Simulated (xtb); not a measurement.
# C2H10GeOSi (SMILES CO[CH2][GeH2][SiH3]): GFN0-xTB

What is the energy change on altering one bond length of C2H10GeOSi at GFN0-xTB? 

The calculation is run with xtb 6.7.1.

19 further runs of the same task are left out: 19 set aside as unsound or not needed.

## (1) Starting point

C2H10GeOSi: 15 atoms, total charge 0, spin state singlet. As SMILES, `CO[CH2][GeH2][SiH3]`. Geometry: a GFN2-xTB relaxation, a rough one for these elements and not checked as a minimum. This is one conformer, not always the lowest.

Bond lengths: C1–O2 1.402 Å, O2–C3 1.409 Å, C3–Ge4 1.983 Å, Ge4–Si5 2.346 Å, C1–H6 1.098 Å, C1–H7 1.098 Å, C1–H8 1.088 Å, C3–H9 1.100 Å, C3–H10 1.100 Å, Ge4–H11 1.506 Å, Ge4–H12 1.506 Å, Si5–H13 1.465 Å, Si5–H14 1.461 Å, Si5–H15 1.465 Å. Some angles: C1–O2–C3 113.4°, O2–C3–Ge4 104.3°, C3–Ge4–Si5 113.4°, O2–C1–H6 111.1°, O2–C1–H7 111.1°, O2–C1–H8 107.0°, O2–C3–H9 110.6°, O2–C3–H10 110.6°, Ge4–C3–H9 112.4°, Ge4–C3–H10 112.3°.

## (2) Energy and gradient at GFN0-xTB

Contents of .CHRG:

```
0
```

Contents of .UHF:

```
0
```

Contents of struc.xyz:

```xyz
15

C     -2.09819000     0.69814000     1.90422000
O     -1.39964000    -0.18370000     1.06695000
C     -0.33296000     0.42531000     0.37660000
Ge     0.45321000    -1.04199000    -0.70193000
Si     2.32241000    -0.37861000    -1.95496000
H     -1.43688000     1.12183000     2.67133000
H     -2.54087000     1.52204000     1.32949000
H     -2.88837000     0.12292000     2.38289000
H     -0.69840000     1.25429000    -0.24737000
H      0.38993000     0.85702000     1.08477000
H     -0.69760000    -1.58393000    -1.50839000
H      0.70952000    -2.14612000     0.28893000
H      1.96908000     0.69894000    -2.88211000
H      2.86702000    -1.48791000    -2.73475000
H      3.38174000     0.12177000    -1.07568000
```

Launch:

```sh
$ xtb struc.xyz --gfn0 --json --grad > xtb.out 2> xtb.err
```

Output:

```text
* xtb version 6.7.1
[...]
[WARNING] Please study the warnings concerning your input carefully
-1- prog_main_parseArguments: The use of '--gfn0' is discouraged, please use '--gfn 0' next time
########################################################################
[...]
          :  # basis functions                  52          :
[...]
          :  # electrons                        32          :
[...]
 Zeroth order Hamiltonian       ...        0 min,  0.000 sec (  9.386%)
[...]
         ::                     SUMMARY                     ::
         :::::::::::::::::::::::::::::::::::::::::::::::::::::
         :: total energy             -16.971533467827 Eh    ::
         :: gradient norm              0.031427824934 Eh/a0 ::
         :: HOMO-LUMO gap              4.457599020925 eV    ::
         ::.................................................::
         :: H0 energy                -17.000709120398 Eh    ::
         :: repulsion energy           0.169699646101 Eh    ::
         :: electrostat energy        -0.111806020945 Eh    ::
         :: -> Gsolv                   0.000000000000 Eh    ::
         ::    -> Gsasa                0.000000000000 Eh    ::
         ::    -> Gshift               0.000000000000 Eh    ::
         :: dispersion energy         -0.003833508625 Eh    ::
         :: short-range corr.         -0.024884463961 Eh    ::
         :: add. restraining           0.000000000000 Eh    ::
         :: total charge               0.000000000000 e     ::
         :::::::::::::::::::::::::::::::::::::::::::::::::::::
[...]
        16        2.0000           -0.4065377             -11.0625 (HOMO)
        17                         -0.2427240              -6.6049 (LUMO)
[...]
     #   Z          covCN         q      C6AA      α(0)
     1   6 C        3.653    -0.055    24.409     7.172
     2   8 O        1.724    -0.325    19.279     5.941
     3   6 C        3.612    -0.244    28.959     7.849
     4  32 Ge       3.714     0.540   175.885    23.655
     5  14 Si       3.688     0.348   142.742    22.089
     6   1 H        0.924     0.060     2.197     2.318
     7   1 H        0.924     0.060     2.196     2.317
     8   1 H        0.925     0.071     2.070     2.250
     9   1 H        0.923     0.083     1.946     2.182
    10   1 H        0.923     0.083     1.952     2.185
    11   1 H        0.937    -0.129     6.708     4.049
    12   1 H        0.937    -0.128     6.662     4.035
    13   1 H        0.918    -0.122     6.389     3.953
    14   1 H        0.919    -0.122     6.406     3.958
[...]
          | TOTAL ENERGY              -16.971533467827 Eh   |
          | GRADIENT NORM               0.031427824934 Eh/α |
          | HOMO-LUMO GAP               4.457599020925 eV   |
           -------------------------------------------------
[...]
```

Standard error:

```text
normal termination of xtb
```

It took 0.029 s on 1 thread of Intel Xeon 6975P-C (Granite Rapids), shared host.

## (3) The distorted shape

Contents of in.coord:

```
$coord angs
    -2.2263470     1.2502160     1.4087800  C
    -1.5277970     0.3683760     0.5715100  O
    -0.4611170     0.9773860    -0.1188400  C
     0.3250530    -0.4899140    -1.1973700  Ge
     2.1942530     0.1734660    -2.4504000  Si
    -1.5650370     1.6739060     2.1758900  H
    -2.6690270     2.0741160     0.8340500  H
    -3.0165270     0.6749960     1.8874500  H
    -0.8265570     1.8063660    -0.7428100  H
     0.2617730     1.4090960     0.5893300  H
    -0.8257570    -1.0318540    -2.0038300  H
     0.7095200    -2.1461200     0.2889300  H
     1.8409230     1.2510160    -3.3775500  H
     2.7388630    -0.9358340    -3.2301900  H
     3.2535830     0.6738460    -1.5711200  H
$end
```

Launch:

```sh
$ xtb in.coord -u 0 --json --grad --gfn 0 > in.out 2> xtb.err
```

Output:

```text
* xtb version 6.7.1
[...]
          :  # basis functions                  52          :
[...]
          :  # electrons                        32          :
[...]
 Zeroth order Hamiltonian       ...        0 min,  0.000 sec (  9.650%)
[...]
         ::                     SUMMARY                     ::
         :::::::::::::::::::::::::::::::::::::::::::::::::::::
         :: total energy             -16.926583429695 Eh    ::
         :: gradient norm              0.046180822842 Eh/a0 ::
         :: HOMO-LUMO gap              2.949021861370 eV    ::
         ::.................................................::
         :: H0 energy                -16.952204722982 Eh    ::
         :: repulsion energy           0.160873586609 Eh    ::
         :: electrostat energy        -0.106215527879 Eh    ::
         :: -> Gsolv                   0.000000000000 Eh    ::
         ::    -> Gsasa                0.000000000000 Eh    ::
         ::    -> Gshift               0.000000000000 Eh    ::
         :: dispersion energy         -0.004152301482 Eh    ::
         :: short-range corr.         -0.024884463961 Eh    ::
         :: add. restraining           0.000000000000 Eh    ::
         :: total charge               0.000000000000 e     ::
         :::::::::::::::::::::::::::::::::::::::::::::::::::::
[...]
        16        2.0000           -0.4064693             -11.0606 (HOMO)
        17                         -0.2980947              -8.1116 (LUMO)
[...]
     #   Z          covCN         q      C6AA      α(0)
     1   6 C        3.653    -0.053    24.379     7.168
     2   8 O        1.724    -0.329    19.347     5.951
     3   6 C        3.612    -0.242    28.923     7.844
     4  32 Ge       2.793     0.498   220.961    28.768
     5  14 Si       3.688     0.350   142.695    22.085
     6   1 H        0.924     0.060     2.200     2.320
     7   1 H        0.924     0.060     2.197     2.318
     8   1 H        0.925     0.071     2.072     2.251
     9   1 H        0.923     0.085     1.932     2.174
    10   1 H        0.923     0.082     1.963     2.191
    11   1 H        0.937    -0.128     6.654     4.033
    12   1 H        0.016    -0.087    12.748     6.528
    13   1 H        0.918    -0.121     6.361     3.944
    14   1 H        0.919    -0.123     6.441     3.969
[...]
          | TOTAL ENERGY              -16.926583429695 Eh   |
          | GRADIENT NORM               0.046180822842 Eh/α |
          | HOMO-LUMO GAP               2.949021861370 eV   |
           -------------------------------------------------
[...]
```

Standard error:

```text
normal termination of xtb
```

Wall time 0.029 s (1 thread of Intel Xeon 6975P-C (Granite Rapids), shared host).

## (4) Results

Level: GFN0-xTB.

```
                                                           quantity          value
                                          first shape: total energy   -16.97153 Eh
                                         first shape: dipole moment         1.95 D
                                           first shape: HOMO energy      -11.06 eV
                                           first shape: LUMO energy       -6.60 eV
                                         first shape: HOMO–LUMO gap        4.46 eV
                                     first shape: dispersion energy  -10.06 kJ/mol
                              first shape: largest force on an atom     1.046 eV/Å
                        first shape: mean polarisability (D4 model)     97.9 bohr³
                                      distorted shape: total energy   -16.92658 Eh
                                     distorted shape: dipole moment         6.73 D
                                       distorted shape: HOMO energy      -11.06 eV
                                       distorted shape: LUMO energy       -8.11 eV
                                     distorted shape: HOMO–LUMO gap        2.95 eV
                                 distorted shape: dispersion energy  -10.90 kJ/mol
                          distorted shape: largest force on an atom     1.693 eV/Å
                    distorted shape: mean polarisability (D4 model)    105.5 bohr³
energy change with the Ge4–H12 bond stretched from 1.506 to 2.258 Å       1.223 eV
```

**Reading.** With the Ge4–H12 bond stretched from 1.506 to 2.258 Å the energy rises by 1.22 eV (28 kcal/mol). The first shape isn't relaxed at this level, so the change isn't measured from a minimum. The largest force (first shape) is 1.05 eV/Å: the shape isn't a stationary point for this species at this level.
